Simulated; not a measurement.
# F2H2HfO2: molecular dynamics, part 2 of 2

The plan is to follow the molecule's vibrations and see whether its bonds hold. The start is relaxed first. Runs: 150 steps of 0.5 fs under a Langevin thermostat at 300 K; 150 steps of 0.5 fs at constant energy, with velocities drawn for 200 K.

RKS B3LYP/def2-SVP.

## (7) Run 2

150 steps of 0.5 fs at constant energy, with velocities drawn for 200 K, starting from the last frame of an earlier run, with new velocities.

input.yaml

```yaml
crystal:
  periodic: [false, false, false]
  atoms:
    - { symbol: Hf, position_ang: [-0.015656, -0.055132, 0.147779] }
    - { symbol: F, position_ang: [0.104896, 0.248761, 2.073388] }
    - { symbol: O, position_ang: [1.717729, -0.398442, -0.658738] }
    - { symbol: H, position_ang: [2.393421, -0.626738, -1.301393] }
    - { symbol: F, position_ang: [-0.874863, 1.432436, -0.635659] }
    - { symbol: O, position_ang: [-1.20657, -1.525285, -0.272256] }
    - { symbol: H, position_ang: [-1.410687, -2.279277, -0.812387] }
basis:
  gaussian: { orbitals: def2-SVP }
hamiltonian:
  xc: b3lyp
md:
  timestep: 0.5
  n_steps: 150
  ensemble: nve
  temperature: 200.0
  initial_velocities: maxwell_boltzmann
  seed: 334400
```

Run with:

```sh
> dft run input.yaml --threads 2 --pin off --max-ram 3072MiB --backend cpu --events-out ev --progress --plain --runs-dir out
```

What it wrote, shortened:

```text
Warning: RAYON_NUM_THREADS=2 ignored (pool sized by the plan → 2); use --threads N
[...]
Functional definition: B3LYP
[...]
1001 factors; integrals over basis functions are off by at most 4.2e-4 eV
[...]
mean field -10868.31643747 eV, -399.4032622676 hartree, gradient 3.4e-6 eV, S^2 0.000000; 0 other end points of the search recorded, 0 dependent functions left out
[...]
reference -10868.31674477 eV, -399.4032735608 hartree; 24, 24 occupied and 74, 74 virtual orbitals, 1001 factors
md step     0: t =     0.00 fs  T =   200.0 K  F+E_penalty+E_count = -10868.31643747 eV  E_kin = 0.129260 eV  conserved = -10868.18717747 eV  (28 SCF iters)
[...]
md step    19: t =     9.50 fs  T =   158.8 K  F+E_penalty+E_count = -10868.28970965 eV  E_kin = 0.102631 eV  conserved = -10868.18707873 eV  (31 SCF iters)
[...]
md step    38: t =    19.00 fs  T =   103.0 K  F+E_penalty+E_count = -10868.25322834 eV  E_kin = 0.066556 eV  conserved = -10868.18667268 eV  (32 SCF iters)
[...]
md step    57: t =    28.50 fs  T =   171.6 K  F+E_penalty+E_count = -10868.29757934 eV  E_kin = 0.110875 eV  conserved = -10868.18670481 eV  (32 SCF iters)
[...]
md step    74: t =    37.00 fs  T =   208.8 K  F+E_penalty+E_count = -10868.32169574 eV  E_kin = 0.134948 eV  conserved = -10868.18674757 eV  (29 SCF iters)
md step    75: t =    37.50 fs  T =   215.1 K  F+E_penalty+E_count = -10868.32592811 eV  E_kin = 0.139036 eV  conserved = -10868.18689205 eV  (32 SCF iters)
```

## (8) The output, continued: dynamics from the last frame of an earlier run

Output, continued, shortened:

```text
md step    76: t =    38.00 fs  T =   221.8 K  F+E_penalty+E_count = -10868.33036591 eV  E_kin = 0.143328 eV  conserved = -10868.18703840 eV  (32 SCF iters)
[...]
md step    94: t =    47.00 fs  T =   185.4 K  F+E_penalty+E_count = -10868.30694573 eV  E_kin = 0.119845 eV  conserved = -10868.18710099 eV  (32 SCF iters)
[...]
md step   112: t =    56.00 fs  T =   183.5 K  F+E_penalty+E_count = -10868.30559636 eV  E_kin = 0.118567 eV  conserved = -10868.18702979 eV  (32 SCF iters)
[...]
md step   130: t =    65.00 fs  T =   149.6 K  F+E_penalty+E_count = -10868.28355215 eV  E_kin = 0.096716 eV  conserved = -10868.18683633 eV  (29 SCF iters)
[...]
md step   148: t =    74.00 fs  T =   101.4 K  F+E_penalty+E_count = -10868.25223915 eV  E_kin = 0.065556 eV  conserved = -10868.18668325 eV  (31 SCF iters)
[...]
md step   149: t =    74.50 fs  T =   103.2 K  F+E_penalty+E_count = -10868.25336873 eV  E_kin = 0.066666 eV  conserved = -10868.18670287 eV  (29 SCF iters)
[...]
md step   150: t =    75.00 fs  T =   109.6 K  F+E_penalty+E_count = -10868.25766170 eV  E_kin = 0.070824 eV  conserved = -10868.18683768 eV  (29 SCF iters)
Total energy: -10868.25796904 eV, -399.4011135923 hartree
Atom 0 at    -0.047393    -0.054108     0.143025 Å, force    -0.555774     0.800844    -1.134815 eV/Å
Atom 1 at     0.219279     0.115021     2.017549 Å, force    -0.046930     0.203903     0.727952 eV/Å
Atom 2 at     1.680521    -0.303971    -0.609711 Å, force     0.556911    -0.101945    -0.120925 eV/Å
Atom 3 at     2.614314    -0.510304    -0.648058 Å, force     0.088186    -0.047030    -0.099763 eV/Å
Atom 4 at    -0.750059     1.574807    -0.732669 Å, force     0.179650    -0.830361     0.607465 eV/Å
Atom 5 at    -1.088938    -1.650745    -0.177269 Å, force     0.677842     0.870885    -0.076845 eV/Å
Atom 6 at    -1.796573    -2.247919    -0.028830 Å, force    -0.899886    -0.896296     0.096930 eV/Å
Dipole moment:     0.082284    -0.478582     0.008639 e Å
```

It took 2.6 min on 2 threads of AMD EPYC 9R45 (Zen 5), shared host; peak memory 0.21 GiB.

## (9) The trajectory

The trajectory, every 11 steps (energies from step 0):

```
time (fs)  T (K)  potential energy change (meV/atom)  total energy change (meV/atom)
      0.0    200                                 0.0                            0.00
      5.5    183                                 1.6                            0.01
     11.0    124                                 7.1                            0.08
     16.5    114                                 7.9                            0.03
     22.0    137                                 5.8                            0.01
     27.5    164                                 3.4                            0.07
     33.0    212                                -1.1                            0.05
     38.5    225                                -2.3                            0.01
     44.0    183                                 1.6                            0.05
     49.5    168                                 3.0                            0.07
     55.0    183                                 1.5                            0.01
     60.5    171                                 2.7                            0.04
     66.0    138                                 5.8                            0.07
     71.5    119                                 7.5                            0.02
     75.0    110                                 8.4                            0.05
```

time (fs), T (K) and a bar:
```
      0.0        200 ########################
      3.5        175 ##################
      6.5        160 ###############
     10.0        145 ###########
     13.0        138 #########
     16.5        114 ###
     19.5        100 
     23.0        131 #######
     26.0        171 #################
     29.5        195 #######################
     32.5        205 #########################
     36.0        209 ##########################
     39.0        224 ##############################
     42.5        208 ##########################
     45.5        173 ##################
     49.0        167 ################
     52.0        172 #################
     55.5        186 #####################
     58.5        181 ####################
     62.0        159 ##############
     65.0        150 ############
     68.5        132 ########
     71.5        119 ####
     75.0        110 ##
```

## (10) Snapshots as a file

Positions (Å) and forces (eV/Å):

```xyz
7
time_fs=9.5 T=159 dE=0.0267
Hf   -0.018   -0.053    0.155   -0.150   -0.381   -0.783
F     0.129    0.223    2.056    0.006   -0.030    0.076
O     1.723   -0.406   -0.655   -0.095   -0.038   -0.301
H     2.374   -0.615   -1.348   -0.455    0.211    0.590
F    -0.880    1.466   -0.679    0.248   -0.146    0.170
O    -1.219   -1.553   -0.273    0.587    0.182   -0.007
H    -1.195   -2.306   -0.883   -0.141    0.202    0.255
7
time_fs=19.0 T=103 dE=0.0632
Hf   -0.021   -0.052    0.158   -0.778    0.423   -1.435
F     0.153    0.196    2.042    0.028    0.054    0.603
O     1.700   -0.407   -0.641    0.506   -0.111   -0.636
H     2.382   -0.556   -1.325   -0.603    0.175    0.717
F    -0.875    1.496   -0.717    0.540   -0.752    0.552
O    -1.203   -1.563   -0.267    0.574   -0.487   -0.446
H    -1.091   -2.330   -0.871   -0.268    0.699    0.644
7
time_fs=28.0 T=165 dE=0.0233
Hf   -0.027   -0.050    0.155   -0.773    0.729   -0.608
F     0.177    0.173    2.051   -0.017    0.060    0.381
O     1.670   -0.407   -0.628    1.148   -0.076   -0.787
H     2.424   -0.474   -1.240   -0.562    0.041    0.543
F    -0.849    1.494   -0.730    0.347   -0.493    0.425
O    -1.163   -1.560   -0.255    0.030   -1.202   -0.654
H    -1.128   -2.381   -0.800   -0.173    0.940    0.700
7
time_fs=37.5 T=215 dE=-0.0095
Hf   -0.037   -0.045    0.150    0.225   -0.102    0.651
F     0.202    0.150    2.075   -0.139    0.065   -0.321
O     1.663   -0.406   -0.628    0.646    0.110   -0.280
H     2.498   -0.400   -1.102   -0.092   -0.056    0.068
F    -0.808    1.474   -0.727   -0.192    0.428   -0.083
O    -1.120   -1.569   -0.244   -0.593   -1.480   -0.564
H    -1.290   -2.442   -0.662    0.144    1.034    0.530
7
time_fs=47.0 T=185 dE=0.0095
Hf   -0.046   -0.040    0.147    1.181   -1.338    0.837
F     0.220    0.131    2.085   -0.234    0.118   -0.696
O     1.683   -0.399   -0.638   -0.809    0.266    0.395
H     2.574   -0.373   -0.955    0.626   -0.033   -0.252
F    -0.775    1.472   -0.726   -0.504    0.961   -0.349
O    -1.095   -1.601   -0.237   -0.468   -0.402   -0.039
H    -1.494   -2.450   -0.470    0.209    0.428    0.104
7
time_fs=56.0 T=183 dE=0.0108
Hf   -0.049   -0.042    0.148    1.012   -1.148   -0.131
F     0.227    0.118    2.067   -0.219    0.172   -0.399
O     1.696   -0.379   -0.642   -1.452    0.296    0.532
H     2.619   -0.385   -0.829    0.906   -0.048   -0.221
F    -0.762    1.505   -0.738   -0.231    0.295    0.064
O    -1.087   -1.634   -0.227    0.030    0.561    0.210
H    -1.654   -2.400   -0.284   -0.047   -0.128   -0.055
7
time_fs=65.5 T=142 dE=0.0382
Hf   -0.049   -0.048    0.148    0.110   -0.001   -1.213
F     0.226    0.112    2.034   -0.106    0.212    0.399
O     1.689   -0.344   -0.630   -0.911    0.185    0.256
H     2.626   -0.430   -0.716    0.805   -0.118   -0.136
F    -0.758    1.553   -0.747    0.136   -0.623    0.565
O    -1.085   -1.651   -0.207    0.721    1.190    0.107
H    -1.750   -2.309   -0.126   -0.755   -0.847    0.021
7
time_fs=75.0 T=110 dE=0.0588
Hf   -0.047   -0.054    0.143   -0.556    0.801   -1.135
F     0.219    0.115    2.018   -0.047    0.204    0.728
O     1.681   -0.304   -0.610    0.557   -0.102   -0.121
H     2.614   -0.510   -0.648    0.088   -0.047   -0.100
F    -0.750    1.575   -0.733    0.180   -0.830    0.608
O    -1.089   -1.651   -0.177    0.678    0.871   -0.077
H    -1.797   -2.248   -0.029   -0.900   -0.896    0.097
```

On run 2: The temperature starts at 200 K and averages 166 K in the second half, where it ranges from 101 to 225 K. The total energy strays from its start by at most 0.09 meV/atom, 0.6 % of the mean kinetic energy, which is good for a step of 0.5 fs. The bonding pattern survives the run.

## (11) Summary of results

The summary covers parts 1 to 2.

```
                                 quantity                                    value
                  relaxation of the start                  6 moves, 0.806 eV lower
                            run 1: length                      150 steps of 0.5 fs
  run 1: temperature, first and last step                            257 and 353 K
          run 1: temperature, second half            mean 282 K, from 118 to 484 K
     run 1: potential energy, second half  +17 meV/atom from this run's first step
            run 1: bonds formed or broken                                        0
                            run 2: length                      150 steps of 0.5 fs
  run 2: temperature, first and last step                            200 and 110 K
          run 2: temperature, second half            mean 166 K, from 101 to 225 K
     run 2: potential energy, second half   +3 meV/atom from this run's first step
run 2: largest change of the total energy                            0.09 meV/atom
            run 2: bonds formed or broken                                        0
```

What this shows: Mean temperatures of the second halves: 282 K, 166 K. No bond formed or broke in any run. Averages from a run of 75 fs with 7 atoms are rough. The nuclei move classically, without zero-point motion, which matters most for hydrogen.
